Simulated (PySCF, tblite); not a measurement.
# C3H8GeOSi: geometry, infrared bands and NMR shifts

What infrared bands and NMR shifts should C3H8GeOSi (`C=[C]1[SiH2]O[CH2][GeH2]1`) show?

Computed with tblite 0.8.0 and PySCF 2.14.0, with density-fitted response routines of our own, on a single molecule in the gas phase. Atoms are numbered from 0 throughout.

## (1) The molecule as given

14 atoms, charge 0, multiplicity 1; geometry from: force field or distance geometry start.

Bonds of the start (Å): C0–C1 1.34, C1–Si2 1.81, Si2–O3 1.74, O3–C4 1.40, C4–Ge5 1.96, Ge5–C1 1.88, C0–H6 1.09, C0–H7 1.08, Si2–H8 1.47, Si2–H9 1.47, C4–H10 1.12, C4–H11 1.11, Ge5–H12 1.56, Ge5–H13 1.55.

## (2) Relaxing the molecule with GFN2-xTB

What the job is given:

```
{"job": {"kind": "relax", "xc": "GFN2-xTB", "basis": "xTB"}, "charge": 0, "multiplicity": 1}
C      2.199700     0.026600    -0.462900
C      0.896200    -0.048600    -0.151200
Si    -0.088300    -1.566400    -0.043100
O     -1.593200    -1.032200     0.659600
C     -1.849200     0.297300     0.293100
Ge    -0.225500     1.388900     0.288300
H      2.689000     0.996600    -0.492700
H      2.764400    -0.860200    -0.695100
H      0.559200    -2.549400     0.831800
H     -0.332800    -2.113500    -1.385900
H     -2.298800     0.314700    -0.733000
H     -2.580700     0.742700     0.994100
H      0.107900     1.946000     1.708800
H     -0.248500     2.457000    -0.833800
```

Launch:

```
> OMP_NUM_THREADS=1 python probes_run.py task.json out
```

This one command runs all jobs of the session in turn.

The log of the run:

```text
step      E/eV     max force
  0    -494.89551    2.929
  1    -495.11914    2.092
  2    -495.20461    0.706
  3    -495.23301    0.537
  4    -495.28325    0.572
  5    -495.31101    0.654
  6    -495.34315    0.459
  7    -495.36105    0.387
  8    -495.37451    0.410
  9    -495.38631    0.330
 10    -495.39465    0.191
 11    -495.39848    0.140
 12    -495.40109    0.117
 13    -495.40360    0.147
 14    -495.40593    0.139
 15    -495.40764    0.130
 16    -495.40876    0.109
 17    -495.40993    0.113
 18    -495.41158    0.117
 19    -495.41345    0.123
 20    -495.41502    0.117
 21    -495.41611    0.084
 22    -495.41694    0.085
 23    -495.41782    0.084
 24    -495.41885    0.081
 25    -495.41987    0.085
 26    -495.42068    0.073
 27    -495.42134    0.072
 28    -495.42196    0.084
 29    -495.42257    0.093
 30    -495.42320    0.073
 31    -495.42382    0.058
 32    -495.42436    0.053
 33    -495.42490    0.080
 34    -495.42548    0.090
 35    -495.42604    0.075
 36    -495.42645    0.045
 37    -495.42672    0.038
 38    -495.42694    0.037
 39    -495.42719    0.039
 40    -495.42744    0.042
 41    -495.42766    0.035
 42    -495.42782    0.036
 43    -495.42797    0.039
 44    -495.42815    0.038
 45    -495.42839    0.042
 46    -495.42867    0.042
 47    -495.42889    0.034
 48    -495.42902    0.022
 49    -495.42910    0.022
 50    -495.42918    0.031
 51    -495.42928    0.027
 52    -495.42937    0.022
 53    -495.42943    0.016
 54    -495.42946    0.017
 55    -495.42950    0.013
 56    -495.42953    0.015
 57    -495.42955    0.012
 58    -495.42956    0.012
 59    -495.42958    0.011
 60    -495.42961    0.017
 61    -495.42966    0.022
 62    -495.42972    0.018
 63    -495.42976    0.012
 64    -495.42978    0.011
 65    -495.42980    0.012
 66    -495.42982    0.014
 67    -495.42984    0.010
 68    -495.42985    0.007
```

Relaxation path: (not every step is listed)

```
step  energy from step 0 (eV)  largest force (eV/Å)
   0                   0.0000                2.9289
   1                  -0.2236                2.0924
   2                  -0.3091                0.7060
   3                  -0.3375                0.5370
   4                  -0.3877                0.5722
   5                  -0.4155                0.6540
   6                  -0.4476                0.4593
   7                  -0.4655                0.3871
   8                  -0.4790                0.4104
  13                  -0.5081                0.1473
  18                  -0.5161                0.1172
  23                  -0.5223                0.0843
  28                  -0.5265                0.0838
  33                  -0.5294                0.0801
  38                  -0.5314                0.0373
  43                  -0.5325                0.0392
  48                  -0.5335                0.0218
  53                  -0.5339                0.0164
  58                  -0.5340                0.0116
  63                  -0.5342                0.0122
  64                  -0.5343                0.0112
  65                  -0.5343                0.0116
  66                  -0.5343                0.0140
  67                  -0.5343                0.0105
  68                  -0.5343                0.0067
```

Close pairs (by a distance rule), those that changed most:

```
   bond  before (Å)  after (Å)  change (Å)
 Si2–O3       1.745      1.622      -0.123
 C1–Ge5       1.876      1.962      +0.086
 C1–Si2       1.812      1.896      +0.084
Ge5–H12       1.562      1.509      -0.052
 C4–Ge5       1.957      2.000      +0.044
Ge5–H13       1.549      1.509      -0.040
 C4–H10       1.120      1.097      -0.023
  C0–C1       1.342      1.326      -0.017
```

The next job starts from the end point, and lists it.

## (3) Harmonic vibrations with GFN2-xTB

What the job is given:

```
{"job": {"kind": "ir", "xc": "GFN2-xTB", "basis": "xTB"}, "charge": 0, "multiplicity": 1}
C      2.272780     0.018161    -0.461624
C      0.982364    -0.064575    -0.169564
Si    -0.092031    -1.625124    -0.099216
O     -1.562304    -1.048717     0.269329
C     -1.891024     0.315655     0.314111
Ge    -0.226344     1.422886     0.248688
H      2.804847     0.959026    -0.490189
H      2.861081    -0.860029    -0.687603
H      0.280897    -2.508374     1.001781
H     -0.151400    -2.264411    -1.414785
H     -2.549863     0.540699    -0.533812
H     -2.476859     0.489588     1.222725
H      0.052095     2.106694     1.565149
H     -0.304916     2.518049    -0.787156
```

The log of the run:

```text
mode    cm-1     km/mol
  1      20.6      5.30
  2      44.8      2.84
  3     240.2      1.14
  4     244.8      0.20
  5     283.9      0.44
  6     384.5     14.28
  7     398.7     22.49
  8     470.2      4.03
  9     479.3     24.42
 10     553.9     45.02
 11     571.4     47.13
 12     587.6    115.26
 13     620.6     97.66
 14     673.1      1.32
 15     703.1    192.41
 16     728.9      6.36
 17     764.0     54.98
 18     773.7    280.54
 19     804.0    292.97
 20     839.2    257.22
 21     923.9     25.55
 22    1086.2     36.91
 23    1097.8    111.82
 24    1181.3      7.61
 25    1254.8     20.66
 26    1421.6      1.81
 27    1464.5      1.32
 28    1661.3     21.66
 29    1898.2    303.40
 30    1968.4    525.02
 31    2243.0    382.42
 32    2280.7    262.29
 33    2871.7     55.61
 34    2911.9     38.13
 35    3042.0     38.39
 36    3059.2     42.05
```

The strongest bands and the atoms that carry them (share of the mass-weighted mode):

```
cm⁻¹  km/mol                                atoms
 703   192.4                     H9 42 %, H8 30 %
 774   280.5           H9 28 %, H8 28 %, Si2 14 %
 804   293.0  Si2 34 %, O3 21 %, H8 16 %, H9 14 %
 839   257.2                   H13 49 %, H12 49 %
1898   303.4                   H13 51 %, H12 48 %
1968   525.0                   H12 51 %, H13 48 %
2243   382.4                              H9 93 %
2281   262.3                              H8 94 %
```

## (4) NMR shieldings: PBE0/pcSseg-1

Settings changed since step 3:

```diff
@@ -1,2 +1,2 @@
-{"job": {"kind": "ir", "xc": "GFN2-xTB", "basis": "xTB"}, "charge": 0, "multiplicity": 1}
+{"job": {"kind": "nmr", "xc": "PBE0", "basis": "pcSseg-1"}, "charge": 0, "multiplicity": 1}
 C      2.272780     0.018161    -0.461624
```

Method: GIAO PBE0/pcSseg-1 NMR shielding, non-relativistic, gas phase.

The log of the run:

```text
coarse grid: 54328 points
cycle   1  E = -2559.8466973755  dE =  2.839e-02  |g| = 1.080e+00  |ddm| = 3.578e+00
cycle   2  E = -2559.6724928738  dE =  1.742e-01  |g| = 1.407e+00  |ddm| = 1.838e+00
cycle   3  E = -2559.9667760659  dE = -2.943e-01  |g| = 2.269e-01  |ddm| = 1.419e+00
cycle   4  E = -2559.9753475278  dE = -8.571e-03  |g| = 6.962e-02  |ddm| = 2.162e-01
cycle   5  E = -2559.9759837798  dE = -6.363e-04  |g| = 1.069e-02  |ddm| = 5.838e-02
cycle   6  E = -2559.9760105194  dE = -2.674e-05  |g| = 3.055e-03  |ddm| = 1.429e-02
cycle   7  E = -2559.9760125811  dE = -2.062e-06  |g| = 1.357e-03  |ddm| = 3.258e-03
final grid: 112776 points
cycle   8  E = -2559.9760305541  dE =  9.622e-07  |g| = 2.397e-03  |ddm| = 3.316e-03
cycle   9  E = -2559.9760269329  dE =  3.621e-06  |g| = 4.436e-03  |ddm| = 5.131e-03
cycle  10  E = -2559.9760320175  dE = -5.085e-06  |g| = 1.501e-04  |ddm| = 3.405e-03
cycle  11  E = -2559.9760320210  dE = -3.514e-09  |g| = 1.579e-05  |ddm| = 1.295e-04
cycle  12  E = -2559.9760320211  dE = -3.820e-11  |g| = 2.711e-06  |ddm| = 1.572e-05
converged SCF energy = -2559.9760320211

GIAO shielding tensors (ppm)
atom      isotropic    diamagn.    paramagn.     s11        s22        s33       span
  0 C       35.144     250.677    -215.533    -89.995     29.376    166.050    256.044
  1 C       34.276     267.073    -232.797    -58.473     -1.610    162.912    221.385
  2 Si     368.103     880.689    -512.587    313.794    340.104    450.410    136.615
  3 O      330.769     395.701     -64.932    261.941    322.940    407.427    145.486
  4 C      128.976     244.775    -115.798     82.746    113.372    190.811    108.065
  5 Ge    1501.208    2755.559   -1254.351   1421.040   1455.374   1627.209    206.170
  6 H       24.551      30.199      -5.648     20.805     22.710     30.138      9.333
  7 H       24.646      29.732      -5.085     21.172     23.539     29.228      8.056
  8 H       26.562      29.416      -2.854     22.798     24.574     32.315      9.517
  9 H       26.561      29.399      -2.838     22.880     24.560     32.245      9.365
 10 H       27.152      28.576      -1.424     21.248     26.810     33.397     12.149
 11 H       27.033      28.234      -1.201     21.452     26.654     32.992     11.540
 12 H       27.296      29.416      -2.121     21.149     21.715     39.023     17.873
 13 H       27.320      29.427      -2.107     21.350     21.629     38.982     17.632
```

It took 89 s on 1 thread of Intel Xeon at 2.50GHz, shared host; peak memory 0.76 GiB.

The references, computed at this level on geometries of the same kind, shield at (ppm): 1H TMS 31.72, 13C TMS 186.9, 29Si TMS 349.2, 17O H2O 336.1, 73Ge GeMe4 1331. Their shielding less the atom's gives the shift. The references are single molecules in the gas phase, so shifts against H2O, NH3, PH3, H3PO4 or CFCl3 are not on the usual liquid scales and can be off by tens of ppm. Atoms listed in one row are averaged.

```
   atoms                                                  environment  σ (ppm)  δ (ppm)
      C1                              fully substituted alkene carbon     34.3    152.6
      C0                                         terminal =CH2 carbon     35.1    151.8
      C4                                   sp3 CH2 bonded to Ge and O    129.0     57.9
      H6                           hydrogen on a terminal =CH2 carbon    24.55     7.17
      H7                           hydrogen on a terminal =CH2 carbon    24.65     7.07
  H8, H9   hydrogen on a silicon bonded to C, O, in a 5-membered ring    26.56     5.16
H10, H11                    hydrogen on an sp3 CH2 bonded to Ge and O    27.09     4.62
H12, H13  hydrogen on a germanium bonded to 2 C, in a 5-membered ring    27.31     4.41
     Si2            silicon bonded to C, O, 2 H, in a 5-membered ring    368.1    -18.9
      O3                 oxygen bonded to C, Si, in a 5-membered ring    330.8      5.3
     Ge5           germanium bonded to 2 C, 2 H, in a 5-membered ring     1501     -170
```

Charges from the same density, by scheme (e):

```
atoms  Mulliken    IAO  Hirshfeld  ESP fit
   C0     -0.05  -0.26      -0.08    -0.50
   C1     -0.83  -0.51      -0.18    -0.12
  Si2      0.95   1.00       0.38     0.62
   O3     -0.62  -0.64      -0.24    -0.41
   C4     -0.13  -0.29      -0.07    -0.13
  Ge5      0.46   0.58       0.32     0.35
```

Mayer bond orders: C0–C1 1.99, C1–Si2 0.81, Si2–O3 0.99, O3–C4 0.86, C4–Ge5 0.95, Ge5–C1 0.87.

Ring of atoms C1, Si2, O3, C4, Ge5: NICS(0) -2.5, NICS(1) -1.9, NICS(1)zz -1.3 ppm (means of both faces).

Orbitals, density, ELF and potential are computed afterwards from the orbital file.

Frontier orbitals at PBE0/pcSseg-1, with the share of their density that lies nearest to each atom:

```
orbital  energy (eV)                                        lies on
   HOMO        -7.51                     O3 22 %; C1 21 %; Ge5 14 %
   LUMO        -0.93  C0, C1 about 29 % each; H6, H7 about 8 % each
```

ELF in a plane through or near 8 of the atoms.

Ten even steps from '0' (0.00) to '9' (1.00):
```
0000000000000000000000000000
0000000000000000000000000000
0000000000000000000000000000
0000000000011100000000000000
0000000000134210022100000000
0000000000231002577400000000
0000000000106726788500000000
0000256200423517527200000000
0001999811697325686332000000
0004999965647620446374100000
0002899916783742782464100000
0000015623768414167310000000
0000028996247154524100000000
0000169998003124222000000000
0000049996001332331000000000
0000001430000123310000000000
0000000000000011100000000000
0000000000000000000000000000
0000000000000000000000000000
0000000000000000000000000000
```
The map spans 11.3 Å across and 9.8 Å up, centred on the molecule. Atoms in the plane (x, y in Å): C0 (-2.3, -0.6), C1 (-1.0, -0.2), Si2 (-0.3, 1.6), O3 (1.3, 1.4), C4 (1.9, 0.1), Ge5 (0.6, -1.3), H6 (-2.5, -1.6), H7 (-3.1, 0.2).

On the surface of density 0.002 e/bohr³ the electrostatic potential runs from -1.31 V near O3 to 1.18 V near H7.

## (5) Summary of results

| quantity | value |
| --- | --- |
| strongest single infrared mode (GFN2-xTB) | 1968 cm⁻¹, 525 km/mol |
| zero-point energy (GFN2-xTB) | 58.0 kcal/mol |
| 13C shifts against TMS (PBE0/pcSseg-1) | 152.6, 151.8, 57.9 ppm |
| 1H shifts against TMS (PBE0/pcSseg-1, means over atoms taken as alike) | 7.17, 7.07, 5.16, 4.62, 4.41 ppm |
| 29Si shifts against TMS (PBE0/pcSseg-1) | -18.9 ppm |
| 17O shifts against H2O (PBE0/pcSseg-1) | 5.3 ppm |
| 73Ge shifts against GeMe4 (PBE0/pcSseg-1) | -170 ppm |
| surface potential, least and greatest | -1.31 V and 1.18 V |

What this shows: Relaxing lowered the energy by 0.534 eV in 68 steps; the close pair that moved most is Si2–O3, from 1.745 to 1.622 Å. No mode is imaginary among the 36: a minimum at this level. The strongest single mode, at 1968 cm⁻¹, moves mainly H12 and H13. Unscaled tight-binding wavenumbers are off by several per cent, some by more. Its intensities can rank the bands wrongly. C1 (fully substituted alkene carbon) lies farthest downfield among carbon, at 152.6 ppm; as expected for a trigonal carbon in a double bond. At PBE0/pcSseg-1: Shielding is most anisotropic at C0 (span 256 ppm, paramagnetic term -216 ppm). At PBE0/pcSseg-1, counted by nearest atom on the grid, the HOMO lies on O3 22 %; C1 21 %, the LUMO on C0, C1 about 29 % each; H6, H7 about 8 % each. Spin-orbit coupling is left out, which matters for shieldings and couplings at and beside the heavy atoms.
